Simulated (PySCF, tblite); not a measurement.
# C₂₂H₃₁IN+: electronic excitations, NMR shifts, part 2 of 2

tblite 0.8.0 and PySCF 2.14.0. Atoms count from 0.

## 4. Electronic excitations: TDDFT wB97X-D/def2-SVP

Job settings and geometry (Å):

```
{"job": {"kind": "uv", "basis": "def2-SVP", "grid": 1, "kgrid": 0, "vcut": 1.5, "nstates": 8, "ntriplets": 3, "tda": false, "delta": ["ip_vertical"], "pop": true, "xc": "wB97X-D"}, "charge": 1, "multiplicity": 1}
C     -0.219083    -2.001159    -0.344705
N     -0.725325    -1.364362    -1.547773
C     -1.262842    -2.342280    -2.486554
C     -1.597357    -0.274184    -1.329665
C     -2.556877    -0.194330    -0.328896
C     -3.383535     0.917307    -0.188109
C     -4.430951     0.994266     0.908072
C     -4.765033    -0.386063     1.483530
C     -3.866524     1.877901     2.031210
C     -5.726358     1.616698     0.368439
C     -3.212613     1.983467    -1.072456
C     -2.257800     1.949401    -2.073208
C     -1.461115     0.828447    -2.164758
I      0.139486     0.656880    -3.582970
C      1.674691     0.356942    -2.105599
C      2.517831    -0.730249    -2.221827
C      3.477490    -0.919503    -1.245449
C      3.619751    -0.040889    -0.170937
C      4.676811    -0.308189     0.884568
C      4.872035     0.877387     1.833381
C      4.217187    -1.525756     1.702209
C      6.024635    -0.610970     0.214790
C      2.743653     1.039503    -0.098462
C      1.770098     1.252965    -1.061126
H      0.102900    -1.237808     0.361421
H      0.644157    -2.606978    -0.618450
H     -0.955391    -2.653240     0.137923
H     -2.064306    -2.942443    -2.041323
H     -0.458521    -3.008375    -2.794837
H     -1.659060    -1.837444    -3.366382
H     -2.658056    -1.036168     0.334821
H     -3.926023    -0.810350     2.030076
H     -5.592362    -0.293429     2.181932
H     -5.066426    -1.073362     0.696114
H     -4.593320     1.953343     2.835197
H     -2.950726     1.451815     2.435143
H     -3.649724     2.878977     1.667959
H     -5.602749     2.667376     0.123189
H     -6.064918     1.087667    -0.519282
H     -6.504936     1.549310     1.123149
H     -3.823705     2.866449    -0.986926
H     -2.135208     2.781528    -2.748562
H      2.433809    -1.417077    -3.048645
H      4.127885    -1.774235    -1.334180
H      3.981570     1.070704     2.426500
H      5.141957     1.776035     1.284020
H      5.680739     0.651520     2.523520
H      3.258067    -1.325787     2.175577
H      4.944918    -1.742078     2.479729
H      4.114180    -2.407477     1.074651
H      6.797386    -0.695218     0.973944
H      6.004237    -1.545511    -0.337512
H      6.298885     0.190622    -0.467076
H      2.808333     1.744137     0.713795
H      1.104040     2.098948    -0.983473
```

Level: TDDFT wB97X-D/def2-SVP, vertical, gas phase, core orbitals frozen in the response, virtual orbitals cut by energy.

What it wrote:

```text
start: PBE on a coarse grid of 182448 points
cycle   1  E = -1197.5993622689  dE = -1.899e+01  |g| = 5.536e+00  |ddm| = 1.547e+01
cycle   2  E = -871.1632923521  dE =  3.264e+02  |g| = 2.044e+01  |ddm| = 9.241e+01
cycle   3  E = -1195.1982755041  dE = -3.240e+02  |g| = 4.679e+00  |ddm| = 9.178e+01
cycle   4  E = -1171.5572972484  dE =  2.364e+01  |g| = 9.583e+00  |ddm| = 3.505e+01
cycle   5  E = -1200.1181749532  dE = -2.856e+01  |g| = 4.509e+00  |ddm| = 2.797e+01
cycle   6  E = -1193.9628670256  dE =  6.155e+00  |g| = 5.141e+00  |ddm| = 7.526e+00
cycle   7  E = -1203.7158897981  dE = -9.753e+00  |g| = 2.710e+00  |ddm| = 6.631e+00
cycle   8  E = -1205.6804234874  dE = -1.965e+00  |g| = 1.975e+00  |ddm| = 6.964e+00
cycle   9  E = -1206.8484896951  dE = -1.168e+00  |g| = 1.283e+00  |ddm| = 4.191e+00
cycle  10  E = -1207.1993665977  dE = -3.509e-01  |g| = 5.012e-01  |ddm| = 1.959e+00
cycle  11  E = -1207.2236726593  dE = -2.431e-02  |g| = 4.079e-01  |ddm| = 1.134e+00
cycle  12  E = -1207.2679948661  dE = -4.432e-02  |g| = 1.092e-01  |ddm| = 5.975e-01
cycle  13  E = -1207.2700976917  dE = -2.103e-03  |g| = 6.442e-02  |ddm| = 2.166e-01
cycle  14  E = -1207.2710361316  dE = -9.384e-04  |g| = 2.887e-02  |ddm| = 1.080e-01
cycle  15  E = -1207.2712697315  dE = -2.336e-04  |g| = 8.133e-03  |ddm| = 4.809e-02
final grid: 182448 points
cycle  16  E = -1208.2669358333  dE = -1.698e-02  |g| = 5.080e-02  |ddm| = 1.326e+00
cycle  17  E = -1208.2677676005  dE = -8.318e-04  |g| = 3.816e-02  |ddm| = 2.175e-01
cycle  18  E = -1208.2681365798  dE = -3.690e-04  |g| = 1.255e-02  |ddm| = 6.862e-02
cycle  19  E = -1208.2682021712  dE = -6.559e-05  |g| = 4.306e-03  |ddm| = 3.422e-02
cycle  20  E = -1208.2682093303  dE = -7.159e-06  |g| = 1.488e-03  |ddm| = 1.039e-02
cycle  21  E = -1208.2682112984  dE = -1.968e-06  |g| = 7.638e-04  |ddm| = 5.707e-03
cycle  22  E = -1208.2682128629  dE = -1.564e-06  |g| = 2.714e-04  |ddm| = 3.573e-03
cycle  23  E = -1208.2682127179  dE =  1.450e-07  |g| = 1.358e-04  |ddm| = 1.365e-03
cycle  24  E = -1208.2682127286  dE = -1.063e-08  |g| = 4.749e-05  |ddm| = 7.182e-04
converged SCF energy = -1208.2682127286
Vertical ionisation energy (delta-SCF) = 11.2420 eV   <S^2> = 0.762

Static polarisability (au): isotropic 268.652, principal 216.588 254.021 335.347

Singlet excitations
state   eV       nm        f      main configurations
  1   3.5392    350.3   0.01482   H->L 0.93
  2   4.0739    304.3   0.00127   H->L+1 0.64, H-1->L 0.26
  3   4.2025    295.0   0.00680   H-1->L 0.54, H->L+1 0.28
  4   4.7203    262.7   0.00322   H-2->L 0.53, H-1->L+1 0.29
  5   4.7891    258.9   0.00219   H-3->L 0.85, H-3->L+1 0.08
  6   4.9403    251.0   0.00288   H-4->L 0.71
  7   5.1873    239.0   0.17122   H-1->L+1 0.32, H-2->L 0.20, H->L+2 0.12
  8   5.2177    237.6   0.12295   H->L+2 0.30, H-1->L+1 0.15, H-2->L+1 0.12

Triplet excitations (Tamm-Dancoff, eV): 3.2865 3.7734 3.8233
```

It took 14 min on 2 threads of Intel Xeon at 2.50GHz, shared host; peak memory 1.5 GiB.

The orbitals next to the gap, with their largest atomic shares:

```tsv
orbital	eV	atoms
HOMO−4	-12.80	C10 20 %, C3 18 %, C11 17 %
HOMO−3	-12.65	C15 27 %, C22 24 %, C23 23 %
HOMO−2	-12.56	C4 22 %, C5 13 %, C12 12 %
HOMO−1	-12.10	C14 16 %, C17 15 %, C16 10 %
HOMO	-11.43	N1 48 %, C10 8 %, C12 6 %
LUMO	-3.85	I13 52 %, C14 18 %, C12 14 %
LUMO+1	-3.09	I13 31 %, C12 20 %, C14 15 %
LUMO+2	-2.09	C11 17 %, C4 14 %, C15 12 %
LUMO+3	-1.80	C23 15 %, C14 13 %, C16 13 %
```

With each of the 8 states as a Gaussian band of 0.4 eV half-width at 1/e, the curve within the window shown has maxima at 347 nm (ε 630), 239 nm (ε 12,000) L/(mol cm). Beyond the last state computed it falls off for lack of states. The curve at chosen wavelengths:

```csv
nm,ε (L/mol/cm)
225,6361
233,10813
241,11886
249,9198
257,5406
264,2889
272,1309
280,669
288,468
296,421
304,418
312,437
320,478
327,529
335,587
343,624
351,625
359,588
367,520
375,434
383,344
390,270
398,198
406,140
414,96
422,64
```

Further results of this job:

```tsv
property	computed
polarisability (Å³)	39.81
HOMO–LUMO gap (eV)	7.58
−ε(HOMO) (eV)	11.43
```

## 5. NMR shifts: GIAO OPBE/pcSseg-1 I:def2-SVP

The job, as its differences from that of step 4:

```diff
@@ -1,2 +1,2 @@
-{"job": {"kind": "uv", "basis": "def2-SVP", "grid": 1, "kgrid": 0, "vcut": 1.5, "nstates": 8, "ntriplets": 3, "tda": false, "delta": ["ip_vertical"], "pop": true, "xc": "wB97X-D"}, "charge": 1, "multiplicity": 1}
+{"job": {"kind": "nmr", "basis": {"default": "pcSseg-1", "I": "def2-SVP"}, "pop": false, "xc": "OPBE"}, "charge": 1, "multiplicity": 1}
 C     -0.219083    -2.001159    -0.344705
```

Level: GIAO OPBE/pcSseg-1 I:def2-SVP NMR shielding, scalar relativity only through core potentials, gas phase.

What it wrote:

```text
start: PBE on a coarse grid of 182448 points
cycle   1  E = -1197.2101341714  dE = -1.790e+01  |g| = 5.954e+00  |ddm| = 1.438e+01
cycle   2  E = -867.5175599247  dE =  3.297e+02  |g| = 2.101e+01  |ddm| = 9.724e+01
cycle   3  E = -1193.3533567133  dE = -3.258e+02  |g| = 5.559e+00  |ddm| = 9.658e+01
cycle   4  E = -1171.4251356542  dE =  2.193e+01  |g| = 9.723e+00  |ddm| = 4.055e+01
cycle   5  E = -1200.1851018920  dE = -2.876e+01  |g| = 4.463e+00  |ddm| = 3.559e+01
cycle   6  E = -1186.7670751688  dE =  1.342e+01  |g| = 6.788e+00  |ddm| = 1.632e+01
cycle   7  E = -1206.2232315462  dE = -1.946e+01  |g| = 1.947e+00  |ddm| = 1.613e+01
cycle   8  E = -1206.3500259256  dE = -1.268e-01  |g| = 2.338e+00  |ddm| = 6.266e+00
cycle   9  E = -1207.6911797301  dE = -1.341e+00  |g| = 6.516e-01  |ddm| = 3.355e+00
cycle  10  E = -1207.7334880264  dE = -4.231e-02  |g| = 5.614e-01  |ddm| = 1.349e+00
cycle  11  E = -1207.8138959233  dE = -8.041e-02  |g| = 1.924e-01  |ddm| = 7.829e-01
cycle  12  E = -1207.8222728365  dE = -8.377e-03  |g| = 1.024e-01  |ddm| = 3.554e-01
cycle  13  E = -1207.8244424697  dE = -2.170e-03  |g| = 4.948e-02  |ddm| = 1.654e-01
cycle  14  E = -1207.8249964060  dE = -5.539e-04  |g| = 2.606e-02  |ddm| = 7.783e-02
cycle  15  E = -1207.8251654260  dE = -1.690e-04  |g| = 6.755e-03  |ddm| = 3.421e-02
final grid: 383360 points
cycle  16  E = -1209.0575439498  dE = -3.020e-02  |g| = 6.263e-02  |ddm| = 8.537e-01
cycle  17  E = -1209.0570904592  dE =  4.535e-04  |g| = 7.192e-02  |ddm| = 2.575e-01
cycle  18  E = -1209.0583281883  dE = -1.238e-03  |g| = 2.591e-02  |ddm| = 1.384e-01
cycle  19  E = -1209.0584899610  dE = -1.618e-04  |g| = 1.304e-02  |ddm| = 4.948e-02
cycle  20  E = -1209.0585300120  dE = -4.005e-05  |g| = 5.169e-03  |ddm| = 1.912e-02
cycle  21  E = -1209.0585368717  dE = -6.860e-06  |g| = 1.053e-03  |ddm| = 8.238e-03
cycle  22  E = -1209.0585368903  dE = -1.864e-08  |g| = 7.165e-04  |ddm| = 2.037e-03
cycle  23  E = -1209.0585355546  dE =  1.336e-06  |g| = 2.330e-04  |ddm| = 1.070e-03
cycle  24  E = -1209.0585367231  dE = -1.168e-06  |g| = 8.569e-05  |ddm| = 3.765e-04
converged SCF energy = -1209.0585367231

GIAO shielding tensors (ppm)
atom      isotropic    diamagn.    paramagn.     s11        s22        s33       span
  0 C      145.876     258.064    -112.188    121.697    130.186    185.745     64.049
  1 N      174.549     332.334    -157.785    135.996    170.651    217.001     81.005
  2 C      139.101     247.853    -108.752    112.003    123.321    181.979     69.976
  3 C       42.640     255.940    -213.300    -28.354     18.457    137.818    166.172
  4 C       62.274     253.298    -191.024    -25.201     41.999    170.026    195.227
  5 C       26.576     266.817    -240.241    -47.111    -37.407    164.247    211.358
  6 C      148.760     242.337     -93.577    140.173    148.657    157.451     17.277
  7 C      158.945     250.998     -92.053    143.079    151.395    182.362     39.284
  8 C      152.262     250.012     -97.750    132.148    143.255    181.383     49.235
  9 C      157.501     246.981     -89.479    136.214    151.546    184.743     48.529
 10 C       57.978     254.183    -196.204    -29.564     39.761    163.738    193.301
 11 C       57.700     254.327    -196.627    -30.412     50.735    152.776    183.188
 12 C       44.498     271.116    -226.618      1.753     16.779    114.962    113.209
 13 I          nan         nan         nan        nan        nan        nan        nan
 14 C       46.512     269.126    -222.614    -11.937     61.461     90.013    101.950
 15 C       58.882     253.370    -194.488    -28.051     50.927    153.769    181.819
 16 C       55.459     254.661    -199.202    -36.766     38.295    164.846    201.612
 17 C       30.872     266.503    -235.631    -42.943    -34.733    170.293    213.236
 18 C      149.257     242.501     -93.244    140.060    149.649    158.062     18.002
 19 C      159.769     249.710     -89.941    145.867    150.720    182.722     36.855
 20 C      152.448     251.402     -98.954    132.186    144.231    180.928     48.742
 21 C      156.998     245.805     -88.808    135.386    151.099    184.508     49.123
 22 C       56.962     256.961    -199.999    -34.957     42.085    163.759    198.716
 23 C       61.389     255.811    -194.421    -24.125     52.068    156.225    180.351
 24 H       30.329      40.457     -10.128     24.704     31.325     34.958     10.254
 25 H       29.538      38.122      -8.584     23.775     30.148     34.691     10.916
 26 H       29.049      36.409      -7.360     23.505     27.954     35.689     12.184
 27 H       29.040      30.045      -1.005     23.989     27.051     36.080     12.090
 28 H       28.794      31.645      -2.851     24.150     26.690     35.542     11.392
 29 H       28.862      32.147      -3.285     23.639     28.599     34.348     10.709
 30 H       23.934      39.056     -15.122     17.661     19.642     34.499     16.838
 31 H       30.049      32.569      -2.520     25.126     29.700     35.321     10.195
 32 H       30.223      31.295      -1.072     25.432     28.598     36.640     11.208
 33 H       30.231      31.548      -1.318     25.813     29.096     35.784      9.971
 34 H       30.033      32.336      -2.304     26.310     26.819     36.969     10.660
 35 H       30.590      33.305      -2.714     26.463     29.720     35.588      9.125
 36 H       30.371      33.991      -3.620     26.521     29.047     35.546      9.025
 37 H       29.803      30.062      -0.259     24.641     29.062     35.706     11.065
 38 H       30.299      28.807       1.492     26.700     27.921     36.275      9.575
 39 H       30.230      27.547       2.683     25.437     28.269     36.984     11.547
 40 H       23.566      37.471     -13.905     18.528     22.245     29.924     11.396
 41 H       23.732      33.945     -10.213     18.367     22.987     29.842     11.475
 42 H       23.908      34.724     -10.817     19.657     22.145     29.922     10.265
 43 H       23.408      37.143     -13.736     18.431     21.616     30.176     11.745
 44 H       30.125      32.074      -1.949     25.419     29.214     35.742     10.323
 45 H       30.201      30.575      -0.374     25.991     28.371     36.241     10.250
 46 H       30.275      30.436      -0.161     25.642     28.496     36.685     11.043
 47 H       30.616      33.870      -3.255     26.949     29.461     35.438      8.489
 48 H       30.075      32.774      -2.700     26.110     27.190     36.924     10.814
 49 H       30.364      34.365      -4.001     26.496     29.509     35.088      8.592
 50 H       30.225      27.073       3.152     25.451     28.170     37.054     11.602
 51 H       29.866      29.134       0.732     24.579     29.524     35.496     10.918
 52 H       30.318      27.867       2.451     26.796     27.791     36.367      9.571
 53 H       23.796      38.444     -14.648     18.422     21.675     31.292     12.870
 54 H       24.481      36.997     -12.516     19.417     22.799     31.228     11.811
```

Wall time 4.1 min (2 threads of Intel Xeon at 2.50GHz, shared host); peak memory 1.3 GiB.

Shifts follow as δ = σ(reference) − σ, with reference shieldings (ppm) from runs at the same level and on the same kind of geometry: ¹H TMS 31.67, ¹³C TMS 187.5, ¹⁵N NH3 266.3. The references are single molecules in the gas phase, so shifts against H2O, NH3, PH3, H3PO4 or CFCl3 are not on the usual liquid scales and can be off by tens of ppm. Atoms listed in one row are averaged.

```tsv
atoms	environment	σ (ppm)	δ (ppm)
C5	substituted aromatic carbon	26.6	160.9
C17	substituted aromatic carbon	30.9	156.6
C3	aromatic carbon bearing nitrogen	42.6	144.9
C12	substituted aromatic carbon	44.5	143.0
C14	substituted aromatic carbon	46.5	141.0
C16, C22	aromatic CH	56.2	131.3
C11	aromatic CH	57.7	129.8
C10	aromatic CH	58.0	129.5
C15, C23	aromatic CH	60.1	127.4
C4	aromatic CH	62.3	125.2
C0, C2	methyl carbon bonded to N	142.5	45.0
C6	quaternary sp3 carbon on an aromatic ring	148.8	38.7
C18	quaternary sp3 carbon on an aromatic ring	149.3	38.2
C7, C8, C9	methyl carbon	156.2	31.3
C19, C20, C21	methyl carbon	156.4	31.1
H40	hydrogen on an aromatic CH	23.57	8.11
H43, H53	hydrogen on an aromatic CH	23.60	8.07
H41	hydrogen on an aromatic CH	23.73	7.94
H30	hydrogen on an aromatic CH	23.93	7.74
H42, H54	hydrogen on an aromatic CH	24.19	7.48
H24, H25, H26, H27, H28, H29	hydrogen on a methyl carbon bonded to N	29.27	2.40
H31, H32, H33, H34, H35 and 4 more	hydrogen on a methyl carbon	30.20	1.47
H44, H45, H46, H47, H48 and 4 more	hydrogen on a methyl carbon	30.23	1.44
N1	aniline-type nitrogen	174.5	91.7
```

Atoms past Kr carry core potentials, so their printed shieldings have no meaning and are left out of the table.

Ring of atoms C3, C4, C5, C10, C11, C12: NICS(0) -8.7, NICS(1) -10.0, NICS(1)zz -22.9 ppm (means of both faces).

Ring of atoms C14, C15, C16, C17, C22, C23: NICS(0) -9.1, NICS(1) -10.4, NICS(1)zz -26.0 ppm (means of both faces).

## 6. Summary of results

What follows sums up all 2 parts.

| quantity | value |
| --- | --- |
| strongest single infrared mode (GFN2-xTB) | 2931 cm⁻¹, 54 km/mol |
| zero-point energy (GFN2-xTB) | 293.6 kcal/mol |
| lowest singlet (wB97X-D/def2-SVP) | 3.54 eV (350 nm), f = 0.015 |
| brightest single state of those computed | state 7, 5.19 eV, f = 0.171 |
| lowest triplet | 3.29 eV |
| vertical ionisation energy (ΔSCF) | 11.24 eV |
| ¹³C shifts against TMS (OPBE/def2-SVP+pcSseg-1, means over atoms taken as alike) | 160.9, 156.6, 144.9, 143.0, 141.0, 131.3, 129.8, 129.5, 127.4, 125.2, 45.0, 38.7, 38.2, 31.3 ppm and more |
| ¹H shifts against TMS (OPBE/def2-SVP+pcSseg-1, means over atoms taken as alike) | 8.11, 8.07, 7.94, 7.74, 7.48, 2.40, 1.47, 1.44 ppm |
| ¹⁵N shifts against NH3 (OPBE/def2-SVP+pcSseg-1) | 91.7 ppm |

The lowest mode is imaginary (23i cm⁻¹), so the xTB geometry is not a minimum. Unscaled tight-binding wavenumbers are off by several per cent, some by more. Its intensities can rank the bands wrongly. The lowest singlet, at 3.54 eV, is HOMO→LUMO 0.93 and is weak; of the 8 states computed, the strongest absorption comes from state 7 at 5.19 eV (the last state computed is bright too, and its partners may lie past the list). The lowest triplet lies 0.25 eV below the lowest singlet (triplets in Tamm-Dancoff, singlets in full TDDFT). Spin-orbit coupling, left out, mixes singlets and triplets in elements this heavy. The orbital energy would give 11.43 eV for ionisation, ΔSCF gives 11.24 eV. C12, C14 stand next to heavy halogen, whose spin-orbit shielding this run leaves out, so the computed shift lies too far downfield, most of all for carbon beside Br or I. NICS(1)zz of -23 ppm above the planar ring from C3 marks a diatropic (aromatic) ring current. NICS(1)zz of -26 ppm above the planar ring from C14 marks a diatropic (aromatic) ring current.
